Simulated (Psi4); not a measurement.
**InNH4 (SMILES [NH2][InH2]): DSD-PBEP86/def2-SVP (core potential, density fitting for correlation)**

What is the vertical singlet–triplet gap of InNH4 at DSD-PBEP86/def2-SVP (core potential, density fitting for correlation)? 

The results are computed with Psi4 1.11.

1 further run of the same task is left out (it didn't finish).

## (1) The system as given

InNH4 has 6 atoms, charge 0, and is taken as a singlet. As SMILES, `[NH2][InH2]`. The shape is that of a PBE0-D4/def2-TZVP optimisation.

Bond lengths: N1–In2 2.007 Å, N1–H3 1.006 Å, N1–H4 1.006 Å, In2–H5 1.712 Å, In2–H6 1.712 Å. Angles: N1–In2–H5 115.0°, N1–In2–H6 115.0°, In2–N1–H3 124.3°, In2–N1–H4 124.3°, H5–In2–H6 130.0°, H3–N1–H4 111.3°.

## (2) The energy at DSD-PBEP86/def2-SVP (core potential, density fitting for correlation)

Input file h4inn.py:

```python
import psi4

psi4.set_memory(1600000000)
psi4.set_num_threads(1)
psi4.set_output_file('psi4.out', False)

m = psi4.geometry("""
0 1
N     -0.17423275    -2.00405456     0.06916398
In     0.18009090     1.76859468    -0.09127377
H     -1.13005622    -2.93455570     1.42371966
H      0.58940558    -3.20743215    -1.18920465
H      1.91334770     2.87332857    -2.59024760
H     -1.29899774     3.38317668     2.29053704
units au
symmetry c1
""")

options = {'basis': 'def2-SVP', 'puream': True, 'e_convergence': 1e-09, 'd_convergence': 1e-08, 'scf_type': 'pk', 'dft_radial_points': 99, 'dft_spherical_points': 590, 'num_frozen_docc': 5}
psi4.set_options(options)

e, wfn = psi4.energy('dsd-pbep86', return_wfn=True)
print(f'dsd-pbep86 energy: {e:.10f} Eh')
```

The run is started by

```console
$ python h4inn.py
```

psi4.out:

```text
[...]
    !!!  WARNING: ECP capability is in beta. Please check occupations closely.  !!!
[...]
  Running in c1 symmetry.
[...]
  Nuclear repulsion =   70.741603796292026
[...]
  Multiplicity = 1
[...]
  Nalpha       = 16
  Nbeta        = 16
[...]
    Number of basis functions: 60
[...]
   @RKS iter   1:  -246.32132095872745   -1.32721e+00   9.99891e-03 DIIS/ADIIS
[...]
   @RKS iter  10:  -246.48898949406254   -2.93312e-11   9.50693e-09 DIIS
[...]
    Orbital Energies [Eh]
    ---------------------
    Doubly Occupied:
       1A    -15.087495     2A     -5.128707     3A     -3.441707
       4A     -3.432821     5A     -3.432620     6A     -0.995628
       7A     -0.934424     8A     -0.929285     9A     -0.927926
      10A     -0.926508    11A     -0.908948    12A     -0.566079
      13A     -0.527898    14A     -0.404253    15A     -0.371136
      16A     -0.327414
[...]
  @RKS Final Energy:  -246.48898949406254
   => Energetics <=
    Nuclear Repulsion Energy =             70.7416037962920257
    One-Electron Energy =                -552.6626066575413461
    Two-Electron Energy =                 242.6877733495397820
    DFT Exchange-Correlation Energy =      -7.2557599823529753
    Empirical Dispersion Energy =           0.0000000000000000
    VV10 Nonlocal Energy =                  0.0000000000000000
    Total Energy =                       -246.4889894940625368
[...]
 Multipole Moments:
 ------------------------------------------------------------------------------------
     Multipole            Electronic (a.u.)      Nuclear  (a.u.)        Total (a.u.)
 ------------------------------------------------------------------------------------
 L = 1.  Multiply by 2.5417464519 to convert [e a0] to [Debye]
 Dipole X            :          1.7628286           -1.7757233           -0.0128947
 Dipole Y            :         18.7982395          -18.9634003           -0.1651608
 Dipole Z            :         -0.8003173            0.8094175            0.0091001
 Magnitude           :                                                    0.1659132
[...]
```

On the terminal:

```text
dsd-pbep86 energy: -246.6364776517 Eh
```

It took 7.5 s on 1 thread of Intel Xeon Platinum 8375C at 2.90GHz (Ice Lake), shared host; peak memory 0.76 GiB.

## (3) The triplet

Input file h4inn.in:

```
memory 1600 mb

molecule {
  0 3
  N     -0.17423275    -2.00405456     0.06916398
  In     0.18009090     1.76859468    -0.09127377
  H     -1.13005622    -2.93455570     1.42371966
  H      0.58940558    -3.20743215    -1.18920465
  H      1.91334770     2.87332857    -2.59024760
  H     -1.29899774     3.38317668     2.29053704
  units bohr
  symmetry c1
}

set {
  reference uks
  puream true
  e_convergence 1e-09
  d_convergence 1e-08
  scf_type pk
  dft_radial_points 99
  dft_spherical_points 590
  num_frozen_docc 5
  maxiter 200
}

energy('dsd-pbep86/def2-SVP')
```

The run is started by

```console
$ psi4 h4inn.in h4inn.out -n 1
```

h4inn.out:

```text
[...]
    !!!  WARNING: ECP capability is in beta. Please check occupations closely.  !!!
[...]
  Running in c1 symmetry.
[...]
  Nuclear repulsion =   70.741603796292026
[...]
  Multiplicity = 3
[...]
  Nalpha       = 17
  Nbeta        = 15
[...]
    Number of basis functions: 60
[...]
   @UKS iter   1:  -246.08801511757321   -1.09390e+00   1.03967e-02 ADIIS/DIIS
[...]
   @UKS iter  19:  -246.35191357873151   -6.82121e-12   5.12157e-09 DIIS
[...]
   @S^2 Observed:                2.021251398E+00
[...]
    Orbital Energies [Eh]
    ---------------------
    Alpha Occupied:
       1A    -15.283927     2A     -5.108776     3A     -3.418430
       4A     -3.416251     5A     -3.411437     6A     -1.190055
       7A     -0.921350     8A     -0.912750     9A     -0.911816
      10A     -0.907025    11A     -0.901818    12A     -0.734751
      13A     -0.638065    14A     -0.590624    15A     -0.434433
      16A     -0.344577    17A     -0.146798
    Alpha Virtual:
      18A      0.028244    19A      0.110000    20A      0.115927
      21A      0.138157    22A      0.169115    23A      0.230102
      24A      0.249582    25A      0.280001    26A      0.337799
[...]
  @UKS Final Energy:  -246.35191357873151
   => Energetics <=
    Nuclear Repulsion Energy =             70.7416037962920257
    One-Electron Energy =                -551.5055818008682991
    Two-Electron Energy =                 241.6433706485675543
    DFT Exchange-Correlation Energy =      -7.2313062227227682
    Empirical Dispersion Energy =           0.0000000000000000
    VV10 Nonlocal Energy =                  0.0000000000000000
    Total Energy =                       -246.3519135787315122
[...]
 Multipole Moments:
 ------------------------------------------------------------------------------------
     Multipole            Electronic (a.u.)      Nuclear  (a.u.)        Total (a.u.)
 ------------------------------------------------------------------------------------
 L = 1.  Multiply by 2.5417464519 to convert [e a0] to [Debye]
 Dipole X            :          1.5208270           -1.7757233           -0.2548963
 Dipole Y            :         16.2541074          -18.9634003           -2.7092930
 Dipole Z            :         -0.6941720            0.8094175            0.1152455
 Magnitude           :                                                    2.7236964
[...]
```

It took 16 s on 1 thread of Intel Xeon Platinum 8375C at 2.90GHz (Ice Lake), shared host; peak memory 0.76 GiB.

## (4) What came out

Level: DSD-PBEP86/def2-SVP (core potential, density fitting for correlation), 5 core orbitals frozen.

| quantity | value |
| --- | --- |
| singlet: total energy | -246.63648 Eh |
| singlet: HOMO energy (SCF part's orbitals) | -8.91 eV |
| singlet: LUMO energy (SCF part's orbitals) | 0.54 eV |
| singlet: HOMO–LUMO gap (SCF part's orbitals) | 9.45 eV |
| triplet: total energy | -246.47730 Eh |
| triplet: HOMO energy (SCF part's orbitals) (highest over α and β) | -3.99 eV |
| triplet: LUMO energy (SCF part's orbitals) (lowest over α and β) | -2.42 eV |
| triplet: ⟨S²⟩ | 2.021 |
| vertical energy of the triplet above the singlet | 4.331 eV |

In words: At this shape the triplet lies 4.33 eV (418 kJ/mol) above the singlet.
